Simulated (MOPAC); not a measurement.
# CH4BBrO (SMILES CB(O)Br) at PM6

What is the adiabatic ionisation energy of CH4BBrO at PM6? 

The calculation is run with MOPAC 23.2.5.

7 further runs of the same task are left out: 7 set aside as unsound or not needed.

### 1 Starting point

CH4BBrO has 8 atoms, charge 0, and is taken as a singlet. As SMILES, `CB(O)Br`. All atoms were displaced at random from a relaxed shape. The run starts from this shape.

Bond lengths: C1–B2 1.532 Å, B2–O3 1.331 Å, B2–Br4 1.969 Å, C1–H5 1.090 Å, C1–H6 1.107 Å, C1–H7 1.088 Å, O3–H8 0.967 Å. Angles: C1–B2–O3 121.5°, C1–B2–Br4 119.7°, O3–B2–Br4 118.7°, B2–C1–H5 112.8°, B2–C1–H6 109.2°, B2–C1–H7 111.5°, B2–O3–H8 113.6°, H5–C1–H6 107.6°, H5–C1–H7 109.6°, H6–C1–H7 105.9°.

### 2 A geometry optimisation at PM6

Contents of calc.mop:

```
MULLIK GRADIENTS DISP EF CYCLES=300 GNORM=0.01 PM6 THREADS=1 AUX(PRECISION=6)
CH4BBrO

C     -0.160450     1.020859    -0.001701
B      0.070110    -0.492356    -0.067416
O      0.674301    -1.146930     0.921973
Br    -0.611663    -1.518314    -1.603254
H      0.264592     1.473998     0.894246
H      0.318099     1.500186    -0.877390
H     -1.217886     1.267100    -0.068525
H      0.761585    -2.096324     0.761976
```

Launch:

```console
mopac calc.mop
```

calc.out:

```text
MOPAC v23.2.5
PM6 CALCULATION RESULTS

 *  PM6        - The PM6 Hamiltonian to be used
 *  EF         - USE EF ROUTINE FOR MINIMUM SEARCH
 *  THREADS=1  - MULTI-THREADING NOT USED
 *  CYCLES=    - DO A MAXIMUM OF 300 STEPS
 *  GNORM      - EXIT WHEN GRADIENT NORM DROPS BELOW 0.010
 *  AUX        - OUTPUT AUXILIARY INFORMATION
 *  GRADIENTS  - ALL GRADIENTS TO BE PRINTED
 *  DISP       - PRINT DISPERSION AND HYDROGEN BOND ENERGIES
 *  MULLIK     - THE MULLIKEN ANALYSIS TO BE PERFORMED
MULLIK GRADIENTS DISP EF CYCLES=300 GNORM=0.01 PM6 THREADS=1 AUX(PRECISION=6)
 CH4BBrO

   ATOM   CHEMICAL          X               Y               Z
  NUMBER   SYMBOL      (ANGSTROMS)     (ANGSTROMS)     (ANGSTROMS)

     1       C         -0.16045000  *   1.02085900  *  -0.00170100  *
     2       B          0.07011000  *  -0.49235600  *  -0.06741600  *
     3       O          0.67430100  *  -1.14693000  *   0.92197300  *
     4      Br         -0.61166300  *  -1.51831400  *  -1.60325400  *
     5       H          0.26459200  *   1.47399800  *   0.89424600  *
     6       H          0.31809900  *   1.50018600  *  -0.87739000  *
     7       H         -1.21788600  *   1.26710000  *  -0.06852500  *
     8       H          0.76158500  *  -2.09632400  *   0.76197600  *

          CARTESIAN COORDINATES

    NO.       ATOM           X           Y           Z

     1         C         -0.1605      1.0209     -0.0017
     2         B          0.0701     -0.4924     -0.0674
     3         O          0.6743     -1.1469      0.9220
     4        Br         -0.6117     -1.5183     -1.6033
     5         H          0.2646      1.4740      0.8942
     6         H          0.3181      1.5002     -0.8774
     7         H         -1.2179      1.2671     -0.0685
     8         H          0.7616     -2.0963      0.7620

           Empirical Formula: C H4 O B Br  =     8 atoms

      MOLECULAR POINT GROUP   :   Cs

      RHF CALCULATION, NO. OF DOUBLY OCCUPIED LEVELS = 12

          Geometry optimization using EF

          DIAGONAL MATRIX USED AS START HESSIAN

 CYCLE:     1 TIME:   0.000 TIME LEFT:  2.00D  GRAD.:    45.532 HEAT: -106.2440
 CYCLE:     2 TIME:   0.004 TIME LEFT:  2.00D  GRAD.:    53.149 HEAT: -106.3855
 CYCLE:     3 TIME:   0.004 TIME LEFT:  2.00D  GRAD.:    28.096 HEAT: -107.4788
 CYCLE:     4 TIME:   0.004 TIME LEFT:  2.00D  GRAD.:    24.372 HEAT: -107.6202
 CYCLE:     5 TIME:   0.000 TIME LEFT:  2.00D  GRAD.:    12.935 HEAT: -107.8737
 CYCLE:     6 TIME:   0.004 TIME LEFT:  2.00D  GRAD.:    16.549 HEAT: -107.8926
 CYCLE:     7 TIME:   0.000 TIME LEFT:  2.00D  GRAD.:     5.224 HEAT: -108.0215
 CYCLE:     8 TIME:   0.000 TIME LEFT:  2.00D  GRAD.:     4.897 HEAT: -108.0734
 CYCLE:     9 TIME:   0.004 TIME LEFT:  2.00D  GRAD.:     6.288 HEAT: -108.1119
 CYCLE:    10 TIME:   0.000 TIME LEFT:  2.00D  GRAD.:     3.942 HEAT: -108.1423
 CYCLE:    11 TIME:   0.000 TIME LEFT:  2.00D  GRAD.:     2.629 HEAT: -108.1626
 CYCLE:    12 TIME:   0.004 TIME LEFT:  2.00D  GRAD.:     2.538 HEAT: -108.1778
 CYCLE:    13 TIME:   0.000 TIME LEFT:  2.00D  GRAD.:     1.809 HEAT: -108.1830
 CYCLE:    14 TIME:   0.000 TIME LEFT:  2.00D  GRAD.:     1.298 HEAT: -108.1865
 CYCLE:    15 TIME:   0.004 TIME LEFT:  2.00D  GRAD.:     1.309 HEAT: -108.1899
 CYCLE:    16 TIME:   0.000 TIME LEFT:  2.00D  GRAD.:     1.142 HEAT: -108.1927
 CYCLE:    17 TIME:   0.000 TIME LEFT:  2.00D  GRAD.:     0.762 HEAT: -108.1946
 CYCLE:    18 TIME:   0.000 TIME LEFT:  2.00D  GRAD.:     0.587 HEAT: -108.1958
 CYCLE:    19 TIME:   0.004 TIME LEFT:  2.00D  GRAD.:     0.518 HEAT: -108.1965
 CYCLE:    20 TIME:   0.000 TIME LEFT:  2.00D  GRAD.:     0.340 HEAT: -108.1969
 CYCLE:    21 TIME:   0.000 TIME LEFT:  2.00D  GRAD.:     0.218 HEAT: -108.1970
 CYCLE:    22 TIME:   0.000 TIME LEFT:  2.00D  GRAD.:     0.212 HEAT: -108.1971
 CYCLE:    23 TIME:   0.000 TIME LEFT:  2.00D  GRAD.:     0.201 HEAT: -108.1972
 CYCLE:    24 TIME:   0.004 TIME LEFT:  2.00D  GRAD.:     0.115 HEAT: -108.1972
 CYCLE:    25 TIME:   0.000 TIME LEFT:  2.00D  GRAD.:     0.039 HEAT: -108.1973
 CYCLE:    26 TIME:   0.000 TIME LEFT:  2.00D  GRAD.:     0.029 HEAT: -108.1973
 CYCLE:    27 TIME:   0.000 TIME LEFT:  2.00D  GRAD.:     0.019 HEAT: -108.1973
 CYCLE:    28 TIME:   0.004 TIME LEFT:  2.00D  GRAD.:     0.015 HEAT: -108.1973
 CYCLE:    29 TIME:   0.000 TIME LEFT:  2.00D  GRAD.:     0.015 HEAT: -108.1973
 CYCLE:    30 TIME:   0.000 TIME LEFT:  2.00D  GRAD.:     0.016 HEAT: -108.1973
 CYCLE:    31 TIME:   0.000 TIME LEFT:  2.00D  GRAD.:     0.018 HEAT: -108.1973
 CYCLE:    32 TIME:   0.004 TIME LEFT:  2.00D  GRAD.:     0.018 HEAT: -108.1973
 CYCLE:    33 TIME:   0.000 TIME LEFT:  2.00D  GRAD.:     0.015 HEAT: -108.1973
 CYCLE:    34 TIME:   0.000 TIME LEFT:  2.00D  GRAD.:     0.028 HEAT: -108.1972
 CYCLE:    35 TIME:   0.000 TIME LEFT:  2.00D  GRAD.:     0.021 HEAT: -108.1972
 CYCLE:    36 TIME:   0.000 TIME LEFT:  2.00D  GRAD.:     0.025 HEAT: -108.1972

 HEAT OF FORMATION IS ESSENTIALLY STATIONARY

 -------------------------------------------------------------------------------
 MULLIK GRADIENTS DISP EF CYCLES=300 GNORM=0.01 PM6 THREADS=1 AUX(PRECISION=6)
 CH4BBrO

     GEOMETRY OPTIMISED USING EIGENVECTOR FOLLOWING (EF).
     SCF FIELD WAS ACHIEVED

                              PM6 CALCULATION

          FINAL HEAT OF FORMATION =       -108.19724 KCAL/MOL =    -452.69727 KJ/MOL

          TOTAL ENERGY            =     -17401.04671 KCAL/MOL = ELECTRONIC ENERGY + CORE-CORE REPULSION
          ENERGY OF ATOMS         =      17292.84946 KCAL/MOL
                              SUM =       -108.19724 KCAL/MOL
          DISPERSION ENERGY       =          0.00000 KCAL/MOL
                              SUM =       -108.19724 KCAL/MOL = FINAL HEAT OF FORMATION

          TOTAL ENERGY            =       -754.58080 EV
          ELECTRONIC ENERGY       =      -2022.58350 EV
          CORE-CORE REPULSION     =       1268.00269 EV
          COSMO AREA              =        111.90 SQUARE ANGSTROMS
          COSMO VOLUME            =         97.73 CUBIC ANGSTROMS

          GRADIENT NORM           =          0.02451          =       0.00866 PER ATOM
          IONIZATION POTENTIAL    =         10.557839 EV
          HOMO LUMO ENERGIES (EV) =        -10.558 -0.396
          NO. OF FILLED LEVELS    =         12
          MOLECULAR WEIGHT        =        122.7560         POINT GROUP:  Cs

          MOLECULAR DIMENSIONS (Angstroms)

            Atom       Atom       Distance
            H     8    H     6     4.05762
            H     5   Br     4     3.75611
            H     6    H     7     1.71969

          SCF CALCULATIONS        =         40

          WALL-CLOCK TIME         =      0.051 SECONDS
          COMPUTATION TIME        =      0.044 SECONDS

       FINAL  POINT  AND  DERIVATIVES

   PARAMETER     ATOM    TYPE            VALUE        GRADIENT
      1          1  C    CARTESIAN X    -0.153065     -0.004840  KCAL/ANGSTROM
      2          1  C    CARTESIAN Y     1.035249     -0.001418  KCAL/ANGSTROM
      3          1  C    CARTESIAN Z    -0.005750     -0.003725  KCAL/ANGSTROM
      4          2  B    CARTESIAN X     0.045477      0.010916  KCAL/ANGSTROM
      5          2  B    CARTESIAN Y    -0.510365      0.002294  KCAL/ANGSTROM
      6          2  B    CARTESIAN Z    -0.084237     -0.002380  KCAL/ANGSTROM
      7          3  O    CARTESIAN X     0.681574     -0.006957  KCAL/ANGSTROM
      8          3  O    CARTESIAN Y    -1.143255     -0.001752  KCAL/ANGSTROM
      9          3  O    CARTESIAN Z     0.923962      0.008471  KCAL/ANGSTROM
     10          4 Br    CARTESIAN X    -0.619412     -0.000634  KCAL/ANGSTROM
     11          4 Br    CARTESIAN Y    -1.519154      0.004596  KCAL/ANGSTROM
     12          4 Br    CARTESIAN Z    -1.624537      0.002337  KCAL/ANGSTROM
     13          5  H    CARTESIAN X     0.281946     -0.005712  KCAL/ANGSTROM
     14          5  H    CARTESIAN Y     1.434335      0.004054  KCAL/ANGSTROM
     15          5  H    CARTESIAN Z     0.914011     -0.003077  KCAL/ANGSTROM
     16          6  H    CARTESIAN X     0.321548      0.007812  KCAL/ANGSTROM
     17          6  H    CARTESIAN Y     1.515917     -0.004556  KCAL/ANGSTROM
     18          6  H    CARTESIAN Z    -0.866149     -0.003517  KCAL/ANGSTROM
     19          7  H    CARTESIAN X    -1.220095     -0.008064  KCAL/ANGSTROM
     20          7  H    CARTESIAN Y     1.274868     -0.001902  KCAL/ANGSTROM
     21          7  H    CARTESIAN Z    -0.032104      0.000677  KCAL/ANGSTROM
     22          8  H    CARTESIAN X     0.838184      0.007479  KCAL/ANGSTROM
     23          8  H    CARTESIAN Y    -2.078024     -0.001317  KCAL/ANGSTROM
     24          8  H    CARTESIAN Z     0.945190      0.001214  KCAL/ANGSTROM

   ATOM   CHEMICAL          X               Y               Z
  NUMBER   SYMBOL      (ANGSTROMS)     (ANGSTROMS)     (ANGSTROMS)

     1       C         -0.15306550  *   1.03524907  *  -0.00574972  *
     2       B          0.04547729  *  -0.51036468  *  -0.08423743  *
     3       O          0.68157404  *  -1.14325492  *   0.92396171  *
     4      Br         -0.61941152  *  -1.51915365  *  -1.62453683  *
     5       H          0.28194552  *   1.43433485  *   0.91401076  *
     6       H          0.32154804  *   1.51591708  *  -0.86614915  *
     7       H         -1.22009482  *   1.27486772  *  -0.03210437  *
     8       H          0.83818404  *  -2.07802413  *   0.94519017  *

                             CARTESIAN COORDINATES

   1    C       -0.153065498     1.035249067    -0.005749719
   2    B        0.045477288    -0.510364679    -0.084237435
   3    O        0.681574043    -1.143254918     0.923961711
   4   Br       -0.619411516    -1.519153649    -1.624536826
   5    H        0.281945525     1.434334853     0.914010762
   6    H        0.321548037     1.515917083    -0.866149148
   7    H       -1.220094824     1.274867724    -0.032104373
   8    H        0.838184038    -2.078024135     0.945190174

           Empirical Formula: C H4 O B Br  =     8 atoms

      MOLECULAR POINT GROUP   :   Cs

                  EIGENVALUES
 -31.16907 -27.29328 -25.32232 -20.62491 -16.47505 -14.91521 -14.28599 -13.44184
 -13.43400 -11.24991 -10.81094 -10.55784  -0.39562   0.45570   2.34774   3.73373
   4.98545   5.60250   5.72498   6.69103 114.77149 114.77621 114.84234 114.98668
 114.99334

              NET ATOMIC CHARGES AND DIPOLE CONTRIBUTIONS

  ATOM NO.   TYPE          CHARGE      No. of ELECS.   s-Pop       p-Pop       d-Pop
    1          C          -0.571557        4.5716     1.09206     3.47950
    2          B           0.461868        2.5381     0.95893     1.57920
    3          O          -0.486210        6.4862     1.68574     4.80047
    4         Br          -0.283680        7.2837     1.98172     5.29768     0.00428
    5          H           0.173362        0.8266     0.82664
    6          H           0.178639        0.8214     0.82136
    7          H           0.178664        0.8213     0.82134
    8          H           0.348914        0.6511     0.65109
 DIPOLE           X         Y         Z       TOTAL
 POINT-CHG.     0.642     0.872     1.459     1.817
 HYBRID         0.003    -0.665    -0.187     0.691
 SUM            0.645     0.207     1.272     1.441

          ATOMIC ORBITAL ELECTRON POPULATIONS

     Atom    s        px        py        pz      x^2-y^2     xz        z^2       yz        xy
    1  C   1.09206   1.18015   1.11600   1.18335
    2  B   0.95893   0.37518   0.69140   0.51261
    3  O   1.68574   1.72824   1.41437   1.65785
    4 Br   1.98172   1.87819   1.82276   1.59673   0.00055   0.00097   0.00107   0.00134   0.00035
    5  H   0.82664
    6  H   0.82136
    7  H   0.82134
    8  H   0.65109

           MULLIKEN POPULATION ANALYSIS

        MULLIKEN POPULATIONS AND CHARGES

      NO.  ATOM   POPULATION      CHARGE
        1    C     4.743493     -0.743493
        2    B     2.515098      0.484902
        3    O     6.555516     -0.555516
        4   Br     7.221430     -0.221430
        5    H     0.782172      0.217828
        6    H     0.780454      0.219546
        7    H     0.780441      0.219559
        8    H     0.621398      0.378602

          Chemical-Potential Equalization

          Energy                    =                  NaN   kcal/mol
          Pot(1)                    =                  NaN   eV
          Dipole correction(1)      =                  NaN   au

 *                    *
 * JOB ENDED NORMALLY *
 *                    *

 TOTAL JOB TIME:             0.05 SECONDS

 == MOPAC DONE ==
```

Run time: 0.08 s. Hardware: 1 thread of Intel Xeon 6975P-C (Granite Rapids), shared host.

Step by step:

| step | energy from the first frame kept (eV) | largest force (eV/Å) |
| --- | --- | --- |
| 0 | 0.0000 | 1.0829 |
| 2 | -0.0535 | 0.8944 |
| 4 | -0.0707 | 0.3551 |
| 6 | -0.0771 | 0.1375 |
| 8 | -0.0810 | 0.1602 |
| 10 | -0.0832 | 0.0587 |
| 12 | -0.0841 | 0.0377 |
| 14 | -0.0844 | 0.0301 |
| 16 | -0.0846 | 0.0178 |
| 18 | -0.0847 | 0.0128 |
| 20 | -0.0847 | 0.0044 |
| 22 | -0.0847 | 0.0058 |
| 24 | -0.0847 | 0.0009 |
| 26 | -0.0847 | 0.0006 |
| 28 | -0.0847 | 0.0004 |
| 30 | -0.0847 | 0.0004 |
| 32 | -0.0847 | 0.0004 |
| 34 | -0.0847 | 0.0005 |
| 35 | -0.0847 | 0.0005 |

After the run. Bond lengths: C1–B2 1.560 Å, B2–O3 1.350 Å, B2–Br4 1.958 Å, C1–H5 1.093 Å, C1–H6 1.094 Å, C1–H7 1.094 Å, O3–H8 0.948 Å. Angles: C1–B2–O3 119.1°, C1–B2–Br4 120.5°, O3–B2–Br4 120.4°, B2–C1–H5 110.7°, B2–C1–H6 109.9°, B2–C1–H7 109.9°, B2–O3–H8 123.8°, H5–C1–H6 109.2°, H5–C1–H7 109.2°, H6–C1–H7 107.9°.

[end of part 1 of 2]
